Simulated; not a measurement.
# Cl2FH3Si2: molecular dynamics

Aim: follow the molecule's vibrations and see whether its bonds hold. The start is relaxed first. Runs: 150 steps of 0.25 fs under a Langevin thermostat at 1000 K; 150 steps of 1 fs under a Nosé-Hoover thermostat, set from 1000 K to 2000 K by a schedule. SMILES of the start: F[Si]([SiH3])(Cl)Cl.

Program: an electronic-structure code. Level of theory: RKS PBE0-D4/def2-SVP. These are calculated values, not measurements.

### Step 1. The starting structure

Bond lengths: Si1–F2 1.590 Å, Si1–Cl3 2.130 Å, Si1–Si4 2.218 Å, Si4–H5 1.460 Å, Si4–H6 1.460 Å, Si4–H7 1.460 Å, Si1–Cl8 2.128 Å. Angles: F2–Si1–Cl3 109.4°, F2–Si1–Si4 109.5°, F2–Si1–Cl8 109.5°, Cl3–Si1–Si4 109.5°, Cl3–Si1–Cl8 109.5°, Si4–Si1–Cl8 109.5°, Si1–Si4–H5 109.5°, Si1–Si4–H6 109.5°, Si1–Si4–H7 109.5°, H5–Si4–H6 109.4°, H5–Si4–H7 109.4°, H6–Si4–H7 109.4°.

Coordinates:

```xyz
8

Si    0.0000    0.0000    0.0000
F     0.0000    0.0000    1.5900
Cl    2.0086    0.0000   -0.7093
Si   -1.0456    1.8115   -0.7393
H    -2.4302    1.4780   -1.0607
H    -1.0215    2.8436    0.2931
H    -0.3743    2.3069   -1.9374
Cl   -1.0032   -1.7381   -0.7093
```

### Step 2. Relaxing the start

File input.yaml:

```yaml
crystal:
  periodic: [false, false, false]
  atoms:
    - { symbol: Si, position_ang: [0.0, 0.0, 0.0] }
    - { symbol: F, position_ang: [0.0, 0.0, 1.59] }
    - { symbol: Cl, position_ang: [2.0086, 0.0, -0.7093] }
    - { symbol: Si, position_ang: [-1.0456, 1.8115, -0.7393] }
    - { symbol: H, position_ang: [-2.4302, 1.478, -1.0607] }
    - { symbol: H, position_ang: [-1.0215, 2.8436, 0.2931] }
    - { symbol: H, position_ang: [-0.3743, 2.3069, -1.9374] }
    - { symbol: Cl, position_ang: [-1.0032, -1.7381, -0.7093] }
basis:
  gaussian: { orbitals: def2-SVP }
hamiltonian:
  xc: pbe0
  dispersion: d4
relax:
  f_tol: 0.02
  max_steps: 40
```

Launch:

```
$ dft run input.yaml --threads 2 --pin off --max-ram 3072MiB --backend cpu --events-out ev --progress --plain --runs-dir out
```

The program printed (excerpt; [...] marks lines left out):

```text
Warning: RAYON_NUM_THREADS=2 ignored (pool sized by the plan → 2); use --threads N
[...]
Functional definition: PBE0
[...]
990 factors; integrals over basis functions are off by at most 5.6e-4 eV
[...]
mean field -43537.82947990 eV, -1599.9857223857 hartree, gradient 7.4e-6 eV, S^2 0.000000; 0 other end points of the search recorded, 0 dependent functions left out
[...]
reference -43537.82950413 eV, -1599.9857232761 hartree; 37, 37 occupied and 64, 64 virtual orbitals, 990 factors
relax step   1: F+E_penalty+E_count = -43538.05681196 eV  Δ(F+E_penalty+E_count) = +0.000e0 eV  max|allowed force component| = 1.911e0 eV/Å  Δτ_max = 0.0000 Å  (25 SCF iters, accepted)
[...]
relax step   4: F+E_penalty+E_count = -43538.32763625 eV  Δ(F+E_penalty+E_count) = -4.574e-3 eV  max|allowed force component| = 9.938e-2 eV/Å  Δτ_max = 0.0283 Å  (26 SCF iters, accepted)
[...]
relax step   7: F+E_penalty+E_count = -43538.35468650 eV  Δ(F+E_penalty+E_count) = -8.042e-3 eV  max|allowed force component| = 6.048e-2 eV/Å  Δτ_max = 0.0975 Å  (25 SCF iters, accepted)
[...]
relax step  10: F+E_penalty+E_count = -43538.36361397 eV  Δ(F+E_penalty+E_count) = -1.632e-3 eV  max|allowed force component| = 8.010e-2 eV/Å  Δτ_max = 0.0150 Å  (26 SCF iters, accepted)
[...]
relax step  11: F+E_penalty+E_count = -43538.36423690 eV  Δ(F+E_penalty+E_count) = -6.229e-4 eV  max|allowed force component| = 2.443e-2 eV/Å  Δτ_max = 0.0178 Å  (25 SCF iters, accepted)
[...]
relax step  12: F+E_penalty+E_count = -43538.36431817 eV  Δ(F+E_penalty+E_count) = -8.127e-5 eV  max|allowed force component| = 2.269e-3 eV/Å  Δτ_max = 0.0098 Å  (22 SCF iters, accepted)
990 factors; integrals over basis functions are off by at most 7.7e-4 eV
mean field -43538.13766275 eV, -1599.9970478965 hartree, gradient 1.9e-5 eV, S^2 0.000000; 1 other end points of the search recorded, 0 dependent functions left out
[...]
reference -43538.13768702 eV, -1599.9970487885 hartree; 37, 37 occupied and 64, 64 virtual orbitals, 990 factors
Total energy: -43538.36434244 eV, -1600.0053782215 hartree
Atom 0 at     0.007206    -0.048605    -0.015623 Å, force     0.001296    -0.002269     0.001158 eV/Å
Atom 1 at    -0.269803    -0.301914     1.556667 Å, force    -0.000979    -0.000122     0.000205 eV/Å
Atom 2 at     2.037862     0.118883    -0.252702 Å, force    -0.000068     0.000348     0.000178 eV/Å
Atom 3 at    -1.083112     1.868039    -0.763721 Å, force    -0.000336     0.000441    -0.000348 eV/Å
Atom 4 at    -2.553718     1.696724    -0.581110 Å, force    -0.000611     0.000697     0.001026 eV/Å
Atom 5 at    -0.595195     3.043305     0.014821 Å, force     0.000556     0.000724    -0.000377 eV/Å
Atom 6 at    -0.758877     2.036521    -2.209910 Å, force    -0.000548    -0.000341    -0.001002 eV/Å
Atom 7 at    -0.650562    -1.711053    -1.021323 Å, force     0.000690     0.000523    -0.000841 eV/Å
Dipole moment:    -0.153275     0.296775    -0.170815 e Å
```

It took 32 s on 2 threads of Arm Neoverse V2, shared host; peak memory 0.23 GiB.

The steps of the relaxation:

```
step  energy from step 1 (eV)  largest force component (eV/Å)
   1                   0.0000                          1.9106
   2                  -0.2299                          0.9359
   3                  -0.2663                          0.2920
   4                  -0.2708                          0.0994
   5                  -0.2898                          0.0806
  6x                  -0.2832                          0.4319
   7                  -0.2979                          0.0605
   8                  -0.3035                          0.1028
   9                  -0.3052                          0.1207
  10                  -0.3068                          0.0801
  11                  -0.3074                          0.0244
  12                  -0.3075                          0.0023
```

Step 1 is the start. 1 step was tried and not accepted (marked x).

After: Bond lengths: Si1–F2 1.616 Å, Si1–Cl3 2.051 Å, Si1–Si4 2.329 Å, Si4–H5 1.492 Å, Si4–H6 1.492 Å, Si4–H7 1.492 Å, Si1–Cl8 2.051 Å. Angles: F2–Si1–Cl3 107.1°, F2–Si1–Si4 111.2°, F2–Si1–Cl8 107.2°, Cl3–Si1–Si4 111.1°, Cl3–Si1–Cl8 109.1°, Si4–Si1–Cl8 111.1°, Si1–Si4–H5 109.1°, Si1–Si4–H6 109.1°, Si1–Si4–H7 107.6°, H5–Si4–H6 110.4°, H5–Si4–H7 110.2°, H6–Si4–H7 110.2°.

### Step 3. Run 1

150 steps of 0.25 fs under a Langevin thermostat at 1000 K, from the relaxed start.

File input.yaml:

```yaml
crystal:
  periodic: [false, false, false]
  atoms:
    - { symbol: Si, position_ang: [0.007206, -0.048605, -0.015623] }
    - { symbol: F, position_ang: [-0.269803, -0.301914, 1.556667] }
    - { symbol: Cl, position_ang: [2.037862, 0.118883, -0.252702] }
    - { symbol: Si, position_ang: [-1.083112, 1.868039, -0.763721] }
    - { symbol: H, position_ang: [-2.553718, 1.696724, -0.58111] }
    - { symbol: H, position_ang: [-0.595195, 3.043305, 0.014821] }
    - { symbol: H, position_ang: [-0.758877, 2.036521, -2.20991] }
    - { symbol: Cl, position_ang: [-0.650562, -1.711053, -1.021323] }
basis:
  gaussian: { orbitals: def2-SVP }
hamiltonian:
  xc: pbe0
  dispersion: d4
md:
  timestep: 0.25
  n_steps: 150
  ensemble: nvt_langevin
  temperature: 1000.0
  initial_velocities: maxwell_boltzmann
  seed: 777065
  friction: 0.02
```

Launch:

```
$ dft run input.yaml --threads 2 --pin off --max-ram 3072MiB --backend cpu --events-out ev --progress --plain --runs-dir out
```

The program printed (excerpt; [...] marks lines left out):

```text
Warning: RAYON_NUM_THREADS=2 ignored (pool sized by the plan → 2); use --threads N
[...]
[... 1 set-up line as earlier in the session ...]
[...]
994 factors; integrals over basis functions are off by at most 3.7e-4 eV
[...]
mean field -43538.13766961 eV, -1599.9970481485 hartree, gradient 7.4e-6 eV, S^2 0.000000; 0 other end points of the search recorded, 0 dependent functions left out
[...]
reference -43538.13769392 eV, -1599.9970490419 hartree; 37, 37 occupied and 64, 64 virtual orbitals, 994 factors
md step     0: t =     0.00 fs  T =   875.0 K  F+E_penalty+E_count = -43538.36432504 eV  E_kin = 0.904820 eV  (24 SCF iters)
[...]
md step    18: t =     4.50 fs  T =   612.9 K  F+E_penalty+E_count = -43538.07103778 eV  E_kin = 0.633802 eV  (22 SCF iters)
[...]
md step    36: t =     9.00 fs  T =   382.7 K  F+E_penalty+E_count = -43537.77051884 eV  E_kin = 0.395706 eV  (21 SCF iters)
[...]
md step    54: t =    13.50 fs  T =   625.6 K  F+E_penalty+E_count = -43537.93539816 eV  E_kin = 0.646912 eV  (22 SCF iters)
[...]
md step    72: t =    18.00 fs  T =   785.4 K  F+E_penalty+E_count = -43538.07511662 eV  E_kin = 0.812148 eV  (24 SCF iters)
md step    73: t =    18.25 fs  T =   846.6 K  F+E_penalty+E_count = -43538.07862256 eV  E_kin = 0.875444 eV  (24 SCF iters)
md step    74: t =    18.50 fs  T =   861.4 K  F+E_penalty+E_count = -43538.08155698 eV  E_kin = 0.890792 eV  (24 SCF iters)
```

### Step 4. The log goes on: dynamics from the start

The log, continued (excerpt; [...] marks lines left out):

```text
md step    75: t =    18.75 fs  T =   829.0 K  F+E_penalty+E_count = -43538.08453254 eV  E_kin = 0.857215 eV  (23 SCF iters)
[...]
md step    94: t =    23.50 fs  T =   749.5 K  F+E_penalty+E_count = -43537.97293250 eV  E_kin = 0.774992 eV  (24 SCF iters)
[...]
md step   113: t =    28.25 fs  T =   664.3 K  F+E_penalty+E_count = -43537.76434337 eV  E_kin = 0.686969 eV  (23 SCF iters)
[...]
md step   132: t =    33.00 fs  T =   800.0 K  F+E_penalty+E_count = -43537.99053984 eV  E_kin = 0.827230 eV  (24 SCF iters)
[...]
md step   149: t =    37.25 fs  T =   935.9 K  F+E_penalty+E_count = -43537.93817498 eV  E_kin = 0.967828 eV  (23 SCF iters)
[...]
md step   150: t =    37.50 fs  T =   888.4 K  F+E_penalty+E_count = -43537.94214686 eV  E_kin = 0.918720 eV  (26 SCF iters)
Total energy: -43537.94217143 eV, -1599.9898637228 hartree
Atom 0 at     0.019407     0.004042    -0.030471 Å, force     0.227197    -0.286905     0.330886 eV/Å
Atom 1 at    -0.224048    -0.293841     1.574659 Å, force     0.035588     0.390500    -1.100800 eV/Å
Atom 2 at     2.071682     0.236396    -0.269373 Å, force    -0.515610     0.270187     0.129340 eV/Å
Atom 3 at    -1.343567     1.849335    -0.771754 Å, force     0.848080     0.877612     0.947743 eV/Å
Atom 4 at    -2.788444     1.357477    -0.981833 Å, force     0.791887     0.402374     0.174963 eV/Å
Atom 5 at    -1.067212     2.758785     0.535738 Å, force    -0.694321    -0.789250    -1.326075 eV/Å
Atom 6 at    -0.768113     2.692815    -1.966286 Å, force    -0.476036    -0.927202     0.811521 eV/Å
Atom 7 at    -0.380552    -1.760389    -1.011375 Å, force    -0.216785     0.062683     0.032424 eV/Å
Dipole moment:    -0.307659     0.366116    -0.257326 e Å
```

Run time: 5.7 min. Hardware: 2 threads of Arm Neoverse V2, shared host; peak memory 0.22 GiB.

### Step 5. Frames and traces

The trajectory, every 11 steps (energies from step 0):

```
time (fs)  T (K)  potential energy change (meV/atom)
      0.0    875                                 0.0
      2.8    737                                16.5
      5.5    474                                47.5
      8.2    450                                71.6
     11.0    406                                75.4
     13.8    682                                51.1
     16.5    813                                37.3
     19.2    822                                34.7
     22.0    801                                43.9
     24.8    825                                57.7
     27.5    712                                78.6
     30.2    748                                52.7
     33.0    800                                46.7
     35.8    951                                53.0
     37.5    888                                52.8
```

time (fs), T (K) and a bar:
```
      0.0        875 #######################
      1.8        747 #################
      3.2        761 ##################
      5.0        489 ####
      6.5        434 ##
      8.2        450 ###
      9.8        396 
     11.5        436 ##
     13.0        567 ########
     14.8        693 ##############
     16.2        760 ##################
     18.0        785 ###################
     19.5        845 ######################
     21.2        773 ##################
     22.8        719 ################
     24.5        778 ##################
     26.0        782 ###################
     27.8        689 ##############
     29.2        686 ##############
     31.0        701 ###############
     32.5        792 ###################
     34.2       1018 ##############################
     35.8        951 ###########################
     37.5        888 ########################
```

### Step 6. Positions and forces

Positions (Å) and forces (eV/Å):

```xyz
8
time_fs=4.8 T=569 dE=0.3183
Si    0.016   -0.044    0.003    0.311    0.239   -2.654
F    -0.270   -0.297    1.504   -0.396   -0.561    2.735
Cl    2.050    0.141   -0.255   -0.157    0.009    0.031
Si   -1.121    1.842   -0.756    0.920    1.081    0.355
H    -2.620    1.671   -0.540    0.565    0.100   -0.473
H    -0.609    3.137   -0.021   -0.506   -1.080   -0.331
H    -0.439    1.995   -2.114   -0.860   -0.097    0.171
Cl   -0.626   -1.722   -1.037    0.123    0.309    0.165
8
time_fs=9.5 T=421 dE=0.6043
Si    0.025   -0.035    0.012    0.577    0.461   -4.267
F    -0.264   -0.294    1.477   -0.658   -0.963    4.495
Cl    2.062    0.151   -0.261   -0.243    0.037    0.060
Si   -1.156    1.818   -0.753    3.186    0.701   -0.672
H    -2.560    1.608   -0.610   -1.298   -0.149   -0.382
H    -0.705    3.110   -0.084   -0.299   -0.520    0.030
H    -0.289    1.878   -2.075   -1.407    0.015    0.524
Cl   -0.598   -1.722   -1.048    0.141    0.418    0.214
8
time_fs=14.0 T=650 dE=0.3892
Si    0.035   -0.017   -0.007    0.224    0.064   -2.563
F    -0.256   -0.295    1.483   -0.359   -0.728    3.090
Cl    2.073    0.158   -0.261   -0.229    0.109    0.022
Si   -1.185    1.809   -0.752    0.956   -0.710   -0.273
H    -2.630    1.558   -0.733   -0.371   -0.163   -0.341
H    -0.887    3.057   -0.089    0.208    0.740    0.606
H    -0.371    1.799   -1.994   -0.540    0.283   -0.685
Cl   -0.569   -1.711   -1.058    0.112    0.406    0.143
8
time_fs=18.8 T=829 dE=0.2798
Si    0.042   -0.005   -0.041   -0.113   -0.698    0.805
F    -0.249   -0.305    1.531    0.184    0.000   -0.223
Cl    2.081    0.177   -0.265   -0.261    0.152   -0.003
Si   -1.204    1.795   -0.751   -1.967   -0.015    0.800
H    -2.775    1.499   -0.858    1.596    0.083    0.135
H    -1.064    3.057    0.064    0.215   -0.287   -0.248
H    -0.619    1.812   -2.058    0.313    0.527   -1.289
Cl   -0.536   -1.702   -1.065    0.034    0.238    0.022
8
time_fs=23.5 T=749 dE=0.3914
Si    0.040   -0.002   -0.067   -0.261   -0.856    2.558
F    -0.252   -0.299    1.581    0.427    0.399   -2.157
Cl    2.077    0.195   -0.270   -0.243    0.183   -0.001
Si   -1.239    1.798   -0.741   -0.593    0.338   -1.143
H    -2.720    1.502   -0.902    0.461   -0.294    0.183
H    -1.248    2.954    0.261    0.491   -0.302   -0.679
H    -0.753    1.904   -2.242   -0.213    0.480    1.303
Cl   -0.497   -1.710   -1.063   -0.070    0.053   -0.064
8
time_fs=28.0 T=683 dE=0.6154
Si    0.044    0.005   -0.075   -0.436   -0.648    2.916
F    -0.240   -0.302    1.605    0.473    0.577   -2.740
Cl    2.081    0.221   -0.277   -0.245    0.208    0.018
Si   -1.280    1.819   -0.748    1.277   -1.126   -1.592
H    -2.653    1.526   -0.912   -1.637   -0.903   -0.142
H    -1.358    2.735    0.333    0.575    1.499    0.838
H    -0.839    2.036   -2.204    0.125    0.533    0.862
Cl   -0.454   -1.718   -1.044   -0.133   -0.140   -0.160
8
time_fs=32.8 T=847 dE=0.3722
Si    0.039    0.010   -0.061   -0.282   -0.594    2.398
F    -0.228   -0.300    1.610    0.365    0.627   -2.610
Cl    2.081    0.237   -0.273   -0.350    0.242    0.058
Si   -1.310    1.831   -0.764   -1.007   -0.432    1.741
H    -2.804    1.436   -0.928    1.015    0.055    0.107
H    -1.247    2.737    0.506    0.091   -0.265   -1.141
H    -0.815    2.299   -2.050    0.336    0.491   -0.434
Cl   -0.413   -1.735   -1.022   -0.167   -0.125   -0.118
8
time_fs=37.5 T=888 dE=0.4222
Si    0.019    0.004   -0.030    0.227   -0.287    0.331
F    -0.224   -0.294    1.575    0.036    0.391   -1.101
Cl    2.072    0.236   -0.269   -0.516    0.270    0.129
Si   -1.344    1.849   -0.772    0.848    0.878    0.948
H    -2.788    1.357   -0.982    0.792    0.402    0.175
H    -1.067    2.759    0.536   -0.694   -0.789   -1.326
H    -0.768    2.693   -1.966   -0.476   -0.927    0.811
Cl   -0.381   -1.760   -1.011   -0.217    0.063    0.032
```

On run 1: Against a set 1000 K the second half averages 805 K with a spread of 85 K. The bonding pattern survives the run.

### Step 7. Run 2

150 steps of 1 fs under a Nosé-Hoover thermostat, set from 1000 K to 2000 K by a schedule, starting from the last frame of an earlier run, with new velocities.

File input.yaml:

```yaml
crystal:
  periodic: [false, false, false]
  atoms:
    - { symbol: Si, position_ang: [0.019407, 0.004042, -0.030471] }
    - { symbol: F, position_ang: [-0.224048, -0.293841, 1.574659] }
    - { symbol: Cl, position_ang: [2.071682, 0.236396, -0.269373] }
    - { symbol: Si, position_ang: [-1.343567, 1.849335, -0.771754] }
    - { symbol: H, position_ang: [-2.788444, 1.357477, -0.981833] }
    - { symbol: H, position_ang: [-1.067212, 2.758785, 0.535738] }
    - { symbol: H, position_ang: [-0.768113, 2.692815, -1.966286] }
    - { symbol: Cl, position_ang: [-0.380552, -1.760389, -1.011375] }
basis:
  gaussian: { orbitals: def2-SVP }
hamiltonian:
  xc: pbe0
  dispersion: d4
md:
  timestep: 1.0
  n_steps: 150
  ensemble: nvt_nose_hoover
  temperature: 1000.0
  initial_velocities: maxwell_boltzmann
  seed: 449131
  nose_hoover: { tau: 100.0, chain_length: 3 }
  temperature_schedule:
    - { n_steps: 37, end_temperature: 1000.0 }
    - { n_steps: 113, end_temperature: 2000.0 }
```

Launch:

```
$ dft run input.yaml --threads 2 --pin off --max-ram 3072MiB --backend cpu --events-out ev --progress --plain --runs-dir out
```

The program printed (excerpt; [...] marks lines left out):

```text
Warning: RAYON_NUM_THREADS=2 ignored (pool sized by the plan → 2); use --threads N
[...]
[... 1 set-up line as earlier in the session ...]
[...]
996 factors; integrals over basis functions are off by at most 3.9e-4 eV
[...]
mean field -43537.71784469 eV, -1599.9816198671 hartree, gradient 2.3e-5 eV, S^2 0.000000; 0 other end points of the search recorded, 0 dependent functions left out
[...]
reference -43537.71786946 eV, -1599.9816207777 hartree; 37, 37 occupied and 64, 64 virtual orbitals, 996 factors
md step     0: t =     0.00 fs  T =  1000.0 K (target 1000.0 K)  F+E_penalty+E_count = -43537.94214525 eV  E_kin = 0.775560 eV  conserved = -43537.16658525 eV  (25 SCF iters)
[...]
md step    18: t =    18.00 fs  T =   719.5 K (target 1000.0 K)  F+E_penalty+E_count = -43537.71779863 eV  E_kin = 0.558008 eV  conserved = -43537.16334366 eV  (26 SCF iters, 3 dispersion substeps)
[...]
md step    36: t =    36.00 fs  T =   743.6 K (target 1000.0 K)  F+E_penalty+E_count = -43537.72935650 eV  E_kin = 0.576712 eV  conserved = -43537.16694258 eV  (29 SCF iters, 3 dispersion substeps)
[...]
md step    54: t =    54.00 fs  T =  1015.5 K (target 1146.0 K)  F+E_penalty+E_count = -43537.92046845 eV  E_kin = 0.787611 eV  conserved = -43537.17102316 eV  (26 SCF iters, 3 dispersion substeps)
[...]
md step    71: t =    71.00 fs  T =   618.2 K (target 1296.5 K)  F+E_penalty+E_count = -43537.55667868 eV  E_kin = 0.479438 eV  conserved = -43537.15660476 eV  (29 SCF iters, 3 dispersion substeps)
md step    72: t =    72.00 fs  T =   667.3 K (target 1305.3 K)  F+E_penalty+E_count = -43537.59508070 eV  E_kin = 0.517519 eV  conserved = -43537.15931676 eV  (29 SCF iters, 3 dispersion substeps)
```

### Step 8. More of the same log: dynamics from the last frame of an earlier run

The log, continued (excerpt; [...] marks lines left out):

```text
md step    73: t =    73.00 fs  T =   844.2 K (target 1314.2 K)  F+E_penalty+E_count = -43537.73616772 eV  E_kin = 0.654695 eV  conserved = -43537.16611493 eV  (26 SCF iters, 3 dispersion substeps)
[...]
md step    92: t =    92.00 fs  T =   997.6 K (target 1482.3 K)  F+E_penalty+E_count = -43537.76449231 eV  E_kin = 0.773681 eV  conserved = -43537.16644310 eV  (28 SCF iters, 5 dispersion substeps)
[...]
md step   111: t =   111.00 fs  T =   941.3 K (target 1650.4 K)  F+E_penalty+E_count = -43537.59846751 eV  E_kin = 0.730057 eV  conserved = -43537.15598257 eV  (25 SCF iters, 5 dispersion substeps)
[...]
md step   130: t =   130.00 fs  T =  1440.4 K (target 1818.6 K)  F+E_penalty+E_count = -43537.84365018 eV  E_kin = 1.117096 eV  conserved = -43537.17178736 eV  (26 SCF iters, 5 dispersion substeps)
[...]
Total energy: -43537.35485946 eV, -1599.9682804060 hartree
Atom 0 at     0.110541    -0.057694     0.084866 Å, force    -2.290233    -0.878362    -1.692761 eV/Å
Atom 1 at     0.103316    -0.412397     1.642877 Å, force    -0.307448     0.000287     0.381851 eV/Å
Atom 2 at     1.978494     0.463678    -0.331489 Å, force     1.452528    -0.001709    -0.371336 eV/Å
Atom 3 at    -1.153959     1.727817    -0.892080 Å, force     0.029965     2.015090     3.857095 eV/Å
Atom 4 at    -0.168524     2.921942    -1.036012 Å, force    -0.546454    -0.769314     0.131983 eV/Å
Atom 5 at    -1.945187     1.676764    -2.020292 Å, force    -0.961882    -0.827249    -2.483272 eV/Å
Atom 6 at    -2.412073     2.238016     0.074060 Å, force     1.741317    -0.641488    -0.710681 eV/Å
Atom 7 at    -0.688007    -1.779739    -0.965662 Å, force     0.882205     1.102745     0.887121 eV/Å
Dipole moment:     0.042683     0.198042    -0.130971 e Å
```

Wall time 5.7 min (2 threads of Arm Neoverse V2, shared host); peak memory 0.22 GiB.

(Continued in part 2 of 2.)
